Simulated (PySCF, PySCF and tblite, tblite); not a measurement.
# C3H10F2Si2: conformers and averaged spectra

Aim: find the conformers of C3H10F2Si2 (`C[Si](C)(F)C[SiH2]F`), weigh them, and average their properties.

Computed with tblite 0.8.0 (tight binding) and PySCF 2.14.0 (DFT, with response routines of our own); each step states its level. Atoms count from 0 throughout.

## (1) The molecule as given

17 atoms, charge 0, multiplicity 1; geometry from: MMFF94s geometry.

Bonds of the start (Å): C0–H7 1.10, C0–H8 1.09, C0–H9 1.09, C0–Si1 1.84, C2–H10 1.09, C2–H11 1.09, C2–H12 1.11, C4–H13 1.09, C4–H14 1.10, C4–Si5 1.84, Si1–C2 1.86, Si1–C4 1.86, Si1–F3 1.61, Si5–F6 1.61, Si5–H15 1.49, Si5–H16 1.48.

## (2) GFN2-xTB relaxation, conformer 1

The job: settings as JSON, then the geometry in Å.

```
{"job": {"xc": "GFN2-xTB", "basis": "xTB", "kind": "relax"}, "charge": 0, "multiplicity": 1}
C     -1.012700     1.673400    -0.468600
Si    -0.639100     0.223400     0.609100
C     -1.489400    -1.321400     0.028300
F     -1.284000     0.562200     2.047500
C      1.173900    -0.015500     0.952500
Si     1.997600    -0.498900    -0.621900
F      1.809600     0.671900    -1.704300
H     -2.089800     1.887400    -0.464400
H     -0.503600     2.572500    -0.112400
H     -0.721600     1.497800    -1.499000
H     -1.265200    -2.174100     0.664400
H     -1.215400    -1.575300    -0.998000
H     -2.589100    -1.177500     0.050000
H      1.323500    -0.784600     1.707200
H      1.603100     0.919800     1.343600
H      3.452900    -0.693400    -0.381100
H      1.442300    -1.755600    -1.162900
```

Command:

```bash
$ OMP_NUM_THREADS=1 python ens_run.py task.json out
```

This one command runs the whole study; its stages follow in the order run.

Standard output:

```text
step      E/eV     max force
  0    -668.14300    1.696
  1    -668.22631    0.697
  2    -668.25350    0.403
  3    -668.27369    0.514
  4    -668.29598    0.501
  5    -668.31125    0.305
  6    -668.32051    0.211
  7    -668.32602    0.161
  8    -668.32955    0.138
  9    -668.33261    0.144
 10    -668.33549    0.156
 11    -668.33750    0.096
 12    -668.33864    0.093
 13    -668.33938    0.089
 14    -668.34008    0.072
 15    -668.34097    0.073
 16    -668.34199    0.078
 17    -668.34291    0.071
 18    -668.34360    0.063
 19    -668.34417    0.062
 20    -668.34478    0.058
 21    -668.34541    0.070
 22    -668.34595    0.072
 23    -668.34641    0.060
 24    -668.34693    0.067
 25    -668.34759    0.071
 26    -668.34835    0.080
 27    -668.34908    0.080
 28    -668.34969    0.064
 29    -668.35013    0.064
 30    -668.35041    0.033
 31    -668.35041    0.033
 32    -668.35051    0.027
 33    -668.35075    0.036
 34    -668.35087    0.042
 35    -668.35115    0.036
 36    -668.35128    0.032
 37    -668.35138    0.024
 38    -668.35145    0.032
 39    -668.35155    0.026
 40    -668.35163    0.022
 41    -668.35170    0.020
 42    -668.35177    0.031
 43    -668.35187    0.037
 44    -668.35197    0.028
 45    -668.35207    0.027
 46    -668.35215    0.023
 47    -668.35222    0.031
 48    -668.35229    0.028
 49    -668.35236    0.023
 50    -668.35242    0.023
 51    -668.35249    0.030
 52    -668.35258    0.040
 53    -668.35269    0.034
 54    -668.35278    0.024
 55    -668.35288    0.022
 56    -668.35302    0.044
 57    -668.35323    0.065
 58    -668.35348    0.062
 59    -668.35366    0.034
 60    -668.35378    0.025
 61    -668.35390    0.035
 62    -668.35405    0.054
 63    -668.35421    0.050
 64    -668.35432    0.026
 65    -668.35439    0.019
 66    -668.35443    0.017
 67    -668.35448    0.021
 68    -668.35452    0.017
 69    -668.35455    0.017
 70    -668.35458    0.017
 71    -668.35462    0.019
 72    -668.35468    0.017
 73    -668.35474    0.020
 74    -668.35478    0.020
 75    -668.35482    0.018
 76    -668.35486    0.016
 77    -668.35490    0.018
 78    -668.35496    0.024
 79    -668.35504    0.024
 80    -668.35512    0.022
 81    -668.35519    0.023
 82    -668.35526    0.023
 83    -668.35534    0.026
 84    -668.35547    0.025
 85    -668.35562    0.025
 86    -668.35572    0.019
 87    -668.35578    0.017
 88    -668.35583    0.014
 89    -668.35587    0.013
 90    -668.35590    0.014
 91    -668.35593    0.018
 92    -668.35596    0.020
 93    -668.35598    0.012
 94    -668.35599    0.008
 95    -668.35600    0.008
 96    -668.35601    0.011
 97    -668.35602    0.017
 98    -668.35605    0.018
 99    -668.35608    0.012
100    -668.35610    0.011
101    -668.35611    0.010
102    -668.35613    0.017
103    -668.35616    0.019
104    -668.35618    0.011
105    -668.35620    0.012
106    -668.35622    0.012
107    -668.35624    0.018
108    -668.35628    0.024
109    -668.35633    0.020
110    -668.35637    0.021
111    -668.35642    0.020
112    -668.35648    0.025
113    -668.35657    0.035
114    -668.35668    0.031
115    -668.35675    0.013
116    -668.35677    0.009
117    -668.35679    0.011
118    -668.35680    0.013
119    -668.35682    0.011
120    -668.35684    0.008
121    -668.35685    0.010
122    -668.35687    0.016
123    -668.35690    0.020
124    -668.35693    0.019
125    -668.35695    0.014
126    -668.35696    0.009
127    -668.35698    0.008
128    -668.35699    0.008
129    -668.35700    0.010
130    -668.35701    0.012
131    -668.35704    0.012
132    -668.35706    0.009
133    -668.35708    0.011
134    -668.35709    0.011
135    -668.35710    0.011
136    -668.35712    0.009
137    -668.35713    0.011
138    -668.35715    0.009
139    -668.35716    0.007
140    -668.35717    0.007
141    -668.35718    0.005
142    -668.35719    0.004
```

Run time: 1.1 s. Hardware: 1 thread of Arm Neoverse V1, shared host.

The energy fell by 0.214 eV, and the atoms moved 0.21 Å (root mean square).

GFN2-xTB relaxation, conformer 2:

The job: settings as JSON, then the geometry in Å.

```
{"job": {"xc": "GFN2-xTB", "basis": "xTB", "kind": "relax"}, "charge": 0, "multiplicity": 1}
C     -0.934800    -1.629000    -0.086100
Si    -0.529100     0.177500    -0.277100
C     -2.002400     1.204500     0.200500
F     -0.239000     0.475600    -1.828900
C      0.942200     0.730800     0.720300
Si     2.418300    -0.166500     0.094400
F      2.278000    -1.712600     0.480400
H     -1.870100    -1.856400    -0.602800
H     -0.158300    -2.272200    -0.502100
H     -1.077700    -1.895400     0.972200
H     -2.276400     1.059800     1.247600
H     -2.882400     0.932100    -0.410000
H     -1.812400     2.272800     0.051100
H      0.791300     0.541300     1.776900
H      1.075500     1.821600     0.600100
H      2.637500    -0.032700    -1.352100
H      3.632800     0.360800     0.785700
```

Standard output:

```text
step      E/eV     max force
  0    -668.13904    1.991
  1    -668.22812    0.810
  2    -668.25055    0.370
  3    -668.26393    0.494
  4    -668.28795    0.525
  5    -668.30685    0.354
  6    -668.31918    0.209
  7    -668.32530    0.133
  8    -668.32898    0.159
  9    -668.33219    0.165
 10    -668.33539    0.122
 11    -668.33800    0.112
 12    -668.34028    0.110
 13    -668.34249    0.123
 14    -668.34452    0.120
 15    -668.34624    0.093
 16    -668.34768    0.097
 17    -668.34886    0.076
 18    -668.34971    0.078
 19    -668.35030    0.058
 20    -668.35080    0.054
 21    -668.35135    0.056
 22    -668.35186    0.063
 23    -668.35225    0.055
 24    -668.35254    0.047
 25    -668.35275    0.044
 26    -668.35290    0.027
 27    -668.35290    0.027
 28    -668.35296    0.021
 29    -668.35304    0.019
 30    -668.35308    0.019
 31    -668.35314    0.017
 32    -668.35318    0.015
 33    -668.35321    0.015
 34    -668.35323    0.014
 35    -668.35326    0.012
 36    -668.35328    0.015
 37    -668.35331    0.017
 38    -668.35333    0.015
 39    -668.35336    0.011
 40    -668.35338    0.012
 41    -668.35340    0.014
 42    -668.35343    0.020
 43    -668.35347    0.019
 44    -668.35351    0.019
 45    -668.35355    0.018
 46    -668.35359    0.017
 47    -668.35364    0.023
 48    -668.35371    0.025
 49    -668.35377    0.023
 50    -668.35381    0.020
 51    -668.35385    0.017
 52    -668.35388    0.020
 53    -668.35393    0.021
 54    -668.35399    0.023
 55    -668.35404    0.022
 56    -668.35408    0.023
 57    -668.35411    0.015
 58    -668.35413    0.010
 59    -668.35415    0.012
 60    -668.35417    0.019
 61    -668.35421    0.022
 62    -668.35424    0.014
 63    -668.35426    0.012
 64    -668.35428    0.012
 65    -668.35431    0.016
 66    -668.35433    0.015
 67    -668.35435    0.010
 68    -668.35436    0.010
 69    -668.35439    0.014
 70    -668.35442    0.017
 71    -668.35445    0.014
 72    -668.35446    0.008
 73    -668.35447    0.008
 74    -668.35448    0.008
 75    -668.35450    0.009
 76    -668.35451    0.009
 77    -668.35453    0.009
 78    -668.35455    0.009
 79    -668.35456    0.010
 80    -668.35458    0.010
 81    -668.35459    0.009
 82    -668.35460    0.005
 83    -668.35461    0.006
 84    -668.35461    0.006
 85    -668.35462    0.008
 86    -668.35463    0.010
 87    -668.35465    0.010
 88    -668.35466    0.007
 89    -668.35467    0.008
 90    -668.35467    0.008
 91    -668.35468    0.009
 92    -668.35469    0.010
 93    -668.35471    0.008
 94    -668.35472    0.008
 95    -668.35472    0.007
 96    -668.35473    0.009
 97    -668.35474    0.009
 98    -668.35474    0.005
 99    -668.35475    0.004
100    -668.35475    0.004
101    -668.35475    0.007
102    -668.35476    0.010
103    -668.35477    0.013
104    -668.35479    0.010
105    -668.35480    0.005
106    -668.35480    0.006
107    -668.35480    0.005
108    -668.35480    0.005
109    -668.35481    0.005
110    -668.35481    0.005
111    -668.35482    0.005
112    -668.35482    0.007
113    -668.35483    0.008
114    -668.35484    0.006
115    -668.35484    0.005
116    -668.35485    0.004
```

Run time: 0.84 s. Hardware: 1 thread of Arm Neoverse V1, shared host.

Relaxing gained 0.216 eV and moved the atoms by 0.12 Å on average (rms).

## (3) GFN2-xTB relaxation, conformer 3

The job: settings as JSON, then the geometry in Å.

```
{"job": {"xc": "GFN2-xTB", "basis": "xTB", "kind": "relax"}, "charge": 0, "multiplicity": 1}
C     -0.685400     1.779000    -0.227200
Si    -0.588700    -0.006800     0.241400
C     -2.155500    -0.888800    -0.219200
F     -0.477800    -0.083700     1.842700
C      0.865300    -0.891700    -0.483400
Si     2.385900    -0.236000     0.303300
F      3.645100    -0.895100    -0.451500
H      0.162700     2.359400     0.158600
H     -0.713300     1.893000    -1.313200
H     -1.608700     2.233400     0.182700
H     -2.313600    -0.867700    -1.308400
H     -3.032900    -0.408300     0.247500
H     -2.146900    -1.929300     0.109200
H      0.896900    -0.733200    -1.576500
H      0.781600    -1.960600    -0.323800
H      2.496500     1.238300     0.152900
H      2.481700    -0.590000     1.746000
```

Standard output:

```text
step      E/eV     max force
  0    -668.10977    1.781
  1    -668.20919    0.569
  2    -668.22960    0.250
  3    -668.24008    0.275
  4    -668.25470    0.310
  5    -668.26990    0.312
  6    -668.28347    0.292
  7    -668.29245    0.235
  8    -668.29887    0.246
  9    -668.30460    0.232
 10    -668.31005    0.194
 11    -668.31417    0.146
 12    -668.31697    0.118
 13    -668.31917    0.107
 14    -668.32116    0.093
 15    -668.32304    0.107
 16    -668.32491    0.116
 17    -668.32660    0.089
 18    -668.32782    0.075
 19    -668.32859    0.066
 20    -668.32920    0.052
 21    -668.32983    0.056
 22    -668.33046    0.061
 23    -668.33106    0.062
 24    -668.33163    0.063
 25    -668.33215    0.066
 26    -668.33250    0.036
 27    -668.33250    0.036
 28    -668.33261    0.024
 29    -668.33272    0.018
 30    -668.33276    0.019
 31    -668.33285    0.016
 32    -668.33290    0.019
 33    -668.33296    0.022
 34    -668.33302    0.026
 35    -668.33311    0.027
 36    -668.33319    0.027
 37    -668.33327    0.021
 38    -668.33337    0.031
 39    -668.33349    0.034
 40    -668.33359    0.022
 41    -668.33366    0.017
 42    -668.33372    0.021
 43    -668.33380    0.026
 44    -668.33387    0.025
 45    -668.33394    0.021
 46    -668.33399    0.018
 47    -668.33405    0.025
 48    -668.33412    0.028
 49    -668.33419    0.021
 50    -668.33423    0.013
 51    -668.33425    0.010
 52    -668.33427    0.014
 53    -668.33430    0.015
 54    -668.33432    0.012
 55    -668.33434    0.009
 56    -668.33436    0.012
 57    -668.33437    0.014
 58    -668.33438    0.009
 59    -668.33439    0.006
 60    -668.33440    0.005
 61    -668.33440    0.008
 62    -668.33441    0.010
 63    -668.33442    0.009
 64    -668.33443    0.010
 65    -668.33445    0.008
 66    -668.33446    0.009
 67    -668.33446    0.009
 68    -668.33447    0.008
 69    -668.33448    0.008
 70    -668.33448    0.005
 71    -668.33449    0.005
 72    -668.33449    0.005
 73    -668.33450    0.008
 74    -668.33450    0.007
 75    -668.33451    0.005
 76    -668.33451    0.004
 77    -668.33451    0.005
 78    -668.33452    0.007
 79    -668.33452    0.007
 80    -668.33453    0.010
 81    -668.33454    0.010
 82    -668.33455    0.009
 83    -668.33456    0.009
 84    -668.33457    0.009
 85    -668.33458    0.009
 86    -668.33459    0.007
 87    -668.33460    0.007
 88    -668.33461    0.007
 89    -668.33461    0.011
 90    -668.33463    0.012
 91    -668.33463    0.008
 92    -668.33464    0.005
 93    -668.33464    0.005
 94    -668.33465    0.007
 95    -668.33465    0.008
 96    -668.33466    0.005
 97    -668.33467    0.005
 98    -668.33467    0.006
 99    -668.33468    0.009
100    -668.33468    0.008
101    -668.33469    0.004
```

Run time: 0.74 s. Hardware: 1 thread of Arm Neoverse V1, shared host.

The energy fell by 0.225 eV, and the atoms moved 0.13 Å (root mean square).

GFN2-xTB relaxation, conformer 4:

The job: settings as JSON, then the geometry in Å.

```
{"job": {"xc": "GFN2-xTB", "basis": "xTB", "kind": "relax"}, "charge": 0, "multiplicity": 1}
C     -1.481500     0.449400     1.362800
Si    -0.782600    -0.454700    -0.102800
C     -0.837500     0.573300    -1.632900
F     -1.763200    -1.699600    -0.364600
C      0.887100    -1.203200     0.240800
Si     2.074500     0.160300     0.542900
F      3.520300    -0.481600     0.823800
H     -1.440000    -0.156800     2.272700
H     -0.946700     1.381000     1.560700
H     -2.543200     0.706000     1.187600
H     -1.884700     0.832800    -1.883100
H     -0.429600     0.033100    -2.487700
H     -0.296300     1.513600    -1.509900
H      1.209900    -1.804800    -0.626500
H      0.833900    -1.866800     1.096700
H      2.187300     1.063100    -0.616800
H      1.685200     0.967100     1.733000
```

Standard output:

```text
step      E/eV     max force
  0    -668.11390    1.557
  1    -668.19996    0.628
  2    -668.22046    0.388
  3    -668.23608    0.266
  4    -668.25227    0.373
  5    -668.26491    0.289
  6    -668.27311    0.201
  7    -668.27852    0.178
  8    -668.28277    0.165
  9    -668.28683    0.156
 10    -668.29054    0.185
 11    -668.29322    0.130
 12    -668.29498    0.091
 13    -668.29634    0.105
 14    -668.29764    0.094
 15    -668.29904    0.091
 16    -668.30041    0.097
 17    -668.30149    0.082
 18    -668.30226    0.067
 19    -668.30293    0.061
 20    -668.30372    0.071
 21    -668.30466    0.068
 22    -668.30565    0.080
 23    -668.30663    0.069
 24    -668.30774    0.078
 25    -668.30911    0.099
 26    -668.31060    0.107
 27    -668.31190    0.115
 28    -668.31284    0.077
 29    -668.31346    0.066
 30    -668.31380    0.041
 31    -668.31398    0.043
 32    -668.31410    0.038
 33    -668.31410    0.038
 34    -668.31417    0.035
 35    -668.31436    0.033
 36    -668.31443    0.041
 37    -668.31468    0.045
 38    -668.31486    0.031
 39    -668.31503    0.027
 40    -668.31513    0.023
 41    -668.31521    0.025
 42    -668.31528    0.026
 43    -668.31535    0.020
 44    -668.31540    0.022
 45    -668.31545    0.017
 46    -668.31547    0.012
 47    -668.31550    0.011
 48    -668.31552    0.010
 49    -668.31554    0.011
 50    -668.31555    0.014
 51    -668.31558    0.015
 52    -668.31560    0.012
 53    -668.31563    0.014
 54    -668.31566    0.016
 55    -668.31570    0.018
 56    -668.31574    0.016
 57    -668.31578    0.013
 58    -668.31580    0.010
 59    -668.31582    0.012
 60    -668.31584    0.015
 61    -668.31587    0.012
 62    -668.31588    0.009
 63    -668.31589    0.011
 64    -668.31590    0.010
 65    -668.31591    0.010
 66    -668.31592    0.007
 67    -668.31592    0.004
```

Run time: 0.5 s. Hardware: 1 thread of Arm Neoverse V1, shared host.

Gain 0.202 eV; displacement 0.13 Å root mean square.

[end of part 1 of 4]
